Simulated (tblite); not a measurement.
# triplet AlB2H5O: levels of theory compared

Wanted: a comparison of 3 runs (GFN2-xTB, GFN1-xTB, IPEA1-xTB) of triplet AlB2H5O. Input form: a Python script.

Program for the calculation: tblite 0.8.0.

## (1) The molecule

AlB2H5O has 9 atoms, charge 0, and is taken as a triplet. SMILES of the parent species: `BB[O][AlH2]`. Geometry: a GFN2-xTB relaxation, a rough one for these elements and not checked as a minimum. This is one conformer, not always the lowest. That shape belongs to the parent species and isn't relaxed for this state.

Bond lengths: B1–B2 1.654 Å, B2–O3 1.356 Å, O3–Al4 1.655 Å, B1–H5 1.172 Å, B1–H6 1.171 Å, B2–H7 1.190 Å, Al4–H8 1.534 Å, Al4–H9 1.536 Å. Angles: B1–B2–O3 124.1°, B2–O3–Al4 176.9°, B1–B2–H7 120.1°, O3–B2–H7 115.8°, B2–B1–H5 122.3°, B2–B1–H6 122.2°, O3–Al4–H8 120.0°, O3–Al4–H9 118.4°, H5–B1–H6 115.5°, H8–Al4–H9 121.6°.

## (2) Energy and gradient at GFN2-xTB (run 1)

Input file xtb_job.py:

```python
import json
import numpy as np
from tblite.interface import Calculator
from tblite.interface import symbols_to_numbers

geometry = """
B     -1.013900     1.721050     0.107480
B      0.395510     0.900200    -0.167750
O      0.516540    -0.448350    -0.095990
Al     0.581590    -2.097530     0.026810
H     -1.750710     2.007190    -0.757300
H     -1.310930     2.110700     1.171430
H      1.388670     1.495430    -0.442630
H      1.780350    -2.863000    -0.548900
H     -0.587110    -2.825690     0.706840
"""
lines = [l.split() for l in geometry.strip().splitlines()]
symbols = [l[0] for l in lines]
numbers = np.array(symbols_to_numbers(symbols))
positions = np.array([l[1:4] for l in lines], float) / 0.529177210903

tb = Calculator("GFN2-xTB", numbers, positions, charge=0, uhf=2)
tb.set("accuracy", 0.1)
tb.add("spin-polarization", 1.0)
sp = tb.singlepoint()

print(f"Energy: {sp.get('energy') * 27.211386:.8f} eV")
eps = np.atleast_2d(sp.get("orbital-energies")) * 27.211386
occ = np.atleast_2d(sp.get("orbital-occupations"))
filled = occ.sum(axis=0) if eps.shape[0] == 1 else occ[0]
homo = np.nonzero(filled > 0.5)[0].max()
print(f"HOMO {eps[0, homo]:.4f} eV")
if homo + 1 < eps.shape[1]:
    print(f"LUMO {eps[0, homo + 1]:.4f} eV, gap {eps[0, homo + 1] - eps[0, homo]:.4f} eV")
mu = sp.get("dipole") * 2.541746
print(f"|mu|: {np.linalg.norm(mu):.4f} D, components " + " ".join(f"{c:.4f}" for c in mu))
q = sp.get("charges")
g = sp.get("gradient")
print("atom     charge      dE/dx        dE/dy        dE/dz   (Eh/bohr)")
for i, s in enumerate(symbols):
    print(f"{s:<2}{i + 1:<3} {q[i]:9.4f} {g[i, 0]:12.7f} {g[i, 1]:12.7f} {g[i, 2]:12.7f}")
print(f"gradient norm {np.linalg.norm(g):.6f} Eh/bohr")
out = {k: np.asarray(sp.get(k)).tolist() for k in ("energy", "gradient", "charges", "dipole", "orbital-energies", "orbital-occupations")}
out.update(symbols=symbols, positions=(positions * 0.529177210903).tolist())
json.dump(out, open("results.json", "w"))
```

The run is started by

```bash
$ python xtb_job.py
```

The log of the run:

```text
------------------------------------------------------------
  cycle        total energy    energy error   density error
------------------------------------------------------------
      1     -9.857361984020  -9.9425658E+00   5.0013782E-01
      2     -9.724468458942   1.3289353E-01   3.7023324E-01
      3     -9.667377065612   5.7091393E-02   3.0318972E-01
      4     -10.09700319548  -4.2962613E-01   1.3144937E-01
      5     -10.07911352391   1.7889672E-02   1.0805270E-01
      6     -10.10080996315  -2.1696439E-02   6.8909548E-02
[... 13 lines of this table left out ...]
     20     -10.12388752230  -3.7604568E-09   3.3030813E-05
     21     -10.12388752594  -3.6369805E-09   1.6975191E-06
------------------------------------------------------------

 total:                                   0.008 sec
Energy: -275.48501129 eV
HOMO -6.9033 eV
LUMO -6.8167 eV, gap 0.0866 eV
|mu|: 0.9773 D, components 0.9129 -0.3082 -0.1637
atom     charge      dE/dx        dE/dy        dE/dz   (Eh/bohr)
B 1      0.0693    0.0200415   -0.0126632   -0.0048715
B 2      0.3145   -0.0205694    0.0143997    0.0058430
O 3     -0.3201    0.0059062   -0.0172616   -0.0059208
Al4      0.4126    0.0001814    0.0077029   -0.0031352
H 5     -0.0776   -0.0086752    0.0000453    0.0096402
H 6     -0.0756   -0.0054445    0.0102734   -0.0070197
H 7     -0.0446    0.0083561   -0.0025292    0.0038488
H 8     -0.1398   -0.0001051   -0.0004449    0.0011496
H 9     -0.1389    0.0003091    0.0004776    0.0004655
gradient norm 0.046187 Eh/bohr
```

It took 0.16 s on 1 thread of Intel Xeon at 2.70GHz, shared host.

## (3) Energy and gradient at GFN1-xTB (run 2)

Input file start.xyz:

```xyz
9
start geometry
B     -1.013900     1.721050     0.107480
B      0.395510     0.900200    -0.167750
O      0.516540    -0.448350    -0.095990
Al     0.581590    -2.097530     0.026810
H     -1.750710     2.007190    -0.757300
H     -1.310930     2.110700     1.171430
H      1.388670     1.495430    -0.442630
H      1.780350    -2.863000    -0.548900
H     -0.587110    -2.825690     0.706840
```

Input file script.py:

```python
import json
import numpy as np
from tblite.interface import Calculator
from tblite.interface import symbols_to_numbers

symbols = list(map(str, np.loadtxt("start.xyz", skiprows=2, usecols=0, dtype=str, ndmin=1)))
numbers = np.array(symbols_to_numbers(symbols))
positions = np.loadtxt("start.xyz", skiprows=2, usecols=(1, 2, 3), ndmin=2) / 0.5291772

tb = Calculator("GFN1-xTB", numbers, positions, charge=0, uhf=2)
tb.set("accuracy", 0.1)
sp = tb.singlepoint()

print(f"total energy: {sp.get('energy'):.8f} Eh")
eps = np.atleast_2d(sp.get("orbital-energies")) * 27.211386
occ = np.atleast_2d(sp.get("orbital-occupations"))
filled = occ.sum(axis=0) if eps.shape[0] == 1 else occ[0]
homo = np.nonzero(filled > 0.5)[0].max()
print(f"HOMO {eps[0, homo]:.4f} eV")
if homo + 1 < eps.shape[1]:
    print(f"LUMO {eps[0, homo + 1]:.4f} eV, gap {eps[0, homo + 1] - eps[0, homo]:.4f} eV")
mu = sp.get("dipole") * 2.541746
print(f"Dipole moment: {np.linalg.norm(mu):.4f} D, components " + " ".join(f"{c:.4f}" for c in mu))
q = sp.get("charges")
g = sp.get("gradient")
print("atom     charge      dE/dx        dE/dy        dE/dz   (Eh/bohr)")
for i, s in enumerate(symbols):
    print(f"{s:<2}{i + 1:<3} {q[i]:9.4f} {g[i, 0]:12.7f} {g[i, 1]:12.7f} {g[i, 2]:12.7f}")
print(f"gradient norm {np.linalg.norm(g):.6f} Eh/bohr")
out = {k: np.asarray(sp.get(k)).tolist() for k in ("energy", "gradient", "charges", "dipole", "orbital-energies", "orbital-occupations")}
out.update(symbols=symbols, positions=(positions * 0.529177210903).tolist())
json.dump(out, open("results.json", "w"))
```

The run is started by

```bash
$ python script.py
```

The log of the run:

```text
------------------------------------------------------------
  cycle        total energy    energy error   density error
------------------------------------------------------------
      1     -11.23639255187  -1.1333491E+01   6.0829089E-01
      2     -11.37994423577  -1.4355168E-01   3.2396970E-01
      3     -11.31107011518   6.8874121E-02   2.5083416E-01
      4     -11.37897157176  -6.7901457E-02   1.1719585E-01
      5     -11.38224358062  -3.2720089E-03   6.2503979E-02
      6     -11.38388179901  -1.6382184E-03   4.3904034E-02
      7     -11.38256067130   1.3211277E-03   6.0154977E-02
      8     -11.38461551061  -2.0548393E-03   2.8753164E-02
      9     -11.38533849049  -7.2297988E-04   6.2005649E-03
     10     -11.38537205460  -3.3564115E-05   3.7784644E-03
     11     -11.38538377464  -1.1720033E-05   1.8005030E-03
     12     -11.38538668923  -2.9145968E-06   7.3694001E-04
     13     -11.38538723707  -5.4783131E-07   1.1252863E-04
     14     -11.38538723655   5.1268501E-10   1.1764351E-04
     15     -11.38538725037  -1.3816877E-08   1.7766892E-05
     16     -11.38538725066  -2.9344704E-10   5.3220918E-06
     17     -11.38538725069  -2.9075409E-11   3.1304730E-08
------------------------------------------------------------

 total:                                   0.006 sec
total energy: -11.38538725 Eh
HOMO -6.6615 eV
LUMO -6.4660 eV, gap 0.1955 eV
Dipole moment: 3.4892 D, components 2.3621 -2.5463 -0.3337
atom     charge      dE/dx        dE/dy        dE/dz   (Eh/bohr)
B 1     -0.2314    0.0126650   -0.0080024   -0.0034440
B 2      0.4397   -0.0015705    0.0150781    0.0007037
O 3     -0.4591   -0.0004884   -0.0290852   -0.0035247
Al4      0.5104    0.0027402    0.0348686   -0.0052615
H 5     -0.0215   -0.0065070   -0.0018766    0.0153887
H 6     -0.0232   -0.0048212    0.0093595   -0.0132274
H 7     -0.0215   -0.0017826   -0.0083671    0.0075770
H 8     -0.0960    0.0012611   -0.0068383    0.0005505
H 9     -0.0976   -0.0014967   -0.0051367    0.0012377
gradient norm 0.057915 Eh/bohr
```

Wall time 0.18 s (1 thread of Intel Xeon at 2.70GHz, shared host).

## (4) Energy and forces at IPEA1-xTB (run 3)

Input file run.py:

```python
import json
import numpy as np
from tblite.interface import Calculator

symbols = ["B", "B", "O", "Al", "H", "H", "H", "H", "H"]
numbers = np.array([5, 5, 8, 13, 1, 1, 1, 1, 1])
positions = np.array([  # bohr
    [-1.915993, 3.252313, 0.203108],
    [0.747406, 1.701131, -0.317002],
    [0.976119, -0.847259, -0.181395],
    [1.099046, -3.963757, 0.050664],
    [-3.308362, 3.793039, -1.431090],
    [-2.477299, 3.988645, 2.213682],
    [2.624206, 2.825953, -0.836449],
    [3.364374, -5.410286, -1.037271],
    [-1.109477, -5.339780, 1.335734],
])

xtb = Calculator("IPEA1-xTB", numbers, positions, charge=0, uhf=2)
xtb.set("verbosity", 0)
xtb.set("accuracy", 0.1)
xtb.add("spin-polarization", 1.0)
res = xtb.singlepoint()

print(f"Total energy: {res.get('energy') * 27.211386:.8f} eV")
eps = np.atleast_2d(res.get("orbital-energies")) * 27.211386
occ = np.atleast_2d(res.get("orbital-occupations"))
filled = occ.sum(axis=0) if eps.shape[0] == 1 else occ[0]
homo = np.nonzero(filled > 0.5)[0].max()
print("  MO   occupation   energy/eV")
for i in range(max(0, homo - 4), min(eps.shape[1], homo + 5)):
    print(f"{i + 1:4d} {filled[i]:10.4f} {eps[0, i]:12.4f}")
mu = res.get("dipole") * 2.541746
print(f"|mu|: {np.linalg.norm(mu):.4f} D, components " + " ".join(f"{c:.4f}" for c in mu))
q = res.get("charges")
g = res.get("gradient")
print("atom     charge      dE/dx        dE/dy        dE/dz   (Eh/bohr)")
for i, s in enumerate(symbols):
    print(f"{s:<2}{i + 1:<3} {q[i]:9.4f} {g[i, 0]:12.7f} {g[i, 1]:12.7f} {g[i, 2]:12.7f}")
print(f"gradient norm {np.linalg.norm(g):.6f} Eh/bohr")
out = {k: np.asarray(res.get(k)).tolist() for k in ("energy", "gradient", "charges", "dipole", "orbital-energies", "orbital-occupations")}
out.update(symbols=symbols, positions=(positions * 0.529177210903).tolist())
json.dump(out, open("results.json", "w"))
```

The run is started by

```bash
$ python run.py
```

The log of the run:

```text
Total energy: -325.07778302 eV
  MO   occupation   energy/eV
   7     1.0000     -15.1279
   8     1.0000     -14.1417
   9     1.0000     -13.3968
  10     1.0000     -12.2427
  11     1.0000      -8.2075
  12     0.0000      -7.0626
  13     0.0000      -6.4859
  14     0.0000      -5.9764
  15     0.0000      -4.6501
|mu|: 3.9973 D, components 2.6474 -2.9627 -0.4376
atom     charge      dE/dx        dE/dy        dE/dz   (Eh/bohr)
B 1     -0.2083    0.0135063   -0.0054729   -0.0033601
B 2      0.0530   -0.0168982    0.0499396    0.0013273
O 3     -0.2201    0.0085319   -0.0711676    0.0032577
Al4      0.3924    0.0017762    0.0346619   -0.0056003
H 5      0.0071    0.0031625    0.0006952    0.0151432
H 6      0.0049   -0.0019308    0.0005808   -0.0153562
H 7      0.0809   -0.0077518   -0.0073990    0.0030163
H 8     -0.0506    0.0051872   -0.0022964   -0.0015827
H 9     -0.0592   -0.0055833    0.0004584    0.0031548
gradient norm 0.100343 Eh/bohr
```

It took 0.19 s on 1 thread of Intel Xeon at 2.70GHz, shared host.

## (5) Overview of the runs

```
run      level  spin polarization  energy (Eh)  dipole moment (D)  HOMO energy (eV)  LUMO energy (eV)  wall time
  1   GFN2-xTB                  1   -10.123888               0.98             -6.90             -6.82     0.16 s
  2   GFN1-xTB                  –   -11.385387               3.49             -6.66             -6.47     0.18 s
  3  IPEA1-xTB                  1   -11.946388               4.00             -8.21             -7.06     0.19 s
```

## (6) Summary of results

```
                       quantity         value
            run 3: total energy  -11.94639 Eh
           run 3: dipole moment        4.00 D
    run 3: HOMO energy (α spin)      -8.21 eV
    run 3: LUMO energy (α spin)      -7.06 eV
run 3: largest force on an atom    3.690 eV/Å
```

What this shows: The dipole moment runs from 0.98 D (GFN2-xTB) to 4.00 D (IPEA1-xTB). A spread this wide suggests that the runs stand on different electronic states. All runs together took 0.53 s, the longest 0.19 s.
